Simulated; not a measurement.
# Mo2Ir: the cost of one run

Computed with an electronic-structure code (DFT PBE, scalar-relativistic, plane waves, PAW, unless a step's input says otherwise).

**1. Starting point**

The structure is orthorhombic, space group Fmmm (No. 69). Conventional cell: a = 3.236 Å, b = 4.811 Å, c = 13.564 Å, α = 90.00°, β = 90.00°, γ = 90.00°. Hf (site symmetry mmm) is surrounded by 8 Mo at 2.87 to 3.37 Å and 6 Hf at 2.90 to 3.24 Å. Mo (site symmetry mm2) is surrounded by 6 Mo at 2.61 to 2.90 Å and 2 Hf at 2.87 Å.

Structure file:

```xyz
3
Lattice="0.0000 2.4055 6.7822 1.6178 0.0000 6.7822 1.6178 2.4055 0.0000" Properties=species:S:1:pos:R:3 pbc="T T T"
Hf    0.0000    0.0000    0.0000
Mo    1.6178    2.4055    4.4153
Mo    1.6178    2.4055    9.1491
```

The structure comes from the Materials Project (structure only).

**2. Substitution of an element, cell strained: Hf → Ir, probe on a coarse mesh**

What differs from the listed cell: Ir takes all sites of Hf, and lengths are scaled by 0.958 as a first guess of the size; strain xx, yy, zz, yz, xz, xy = -0.7, +2.8, +0.4, +0.0, +0.0, +0.0 %; atoms moved by 0.25 Å root mean square, at most 0.31 Å.

Contents of input.yaml:

```yaml
crystal:
  lattice:
    - [0.0, 2.3692123035, 6.5232440395]
    - [1.5378077043, 0.0, 6.5232440395]
    - [1.5378077043, 2.3692123035, 0.0]
  atoms:
    - { symbol: Ir, position: [0.0, 0.0, 0.0] }
    - { symbol: Mo, position: [0.3029342898, 0.3029342898, 0.6970657102] }
    - { symbol: Mo, position: [0.6970657102, 0.6970657102, 0.3029342898] }
basis:
  ecutwfc: 420
kpoints:
  mp_grid: { grid: [8, 8, 8] }
hamiltonian:
  xc: pbe
scf:
  occupations: { method: gaussian, width: 0.1 }
output:
  forces: true
  stress: true
  eigenvalues: true
```

What time and memory should one allow on 1 thread of an Arm CPU, shared host?

About 6.1 s, with a peak of 0.38 GiB.
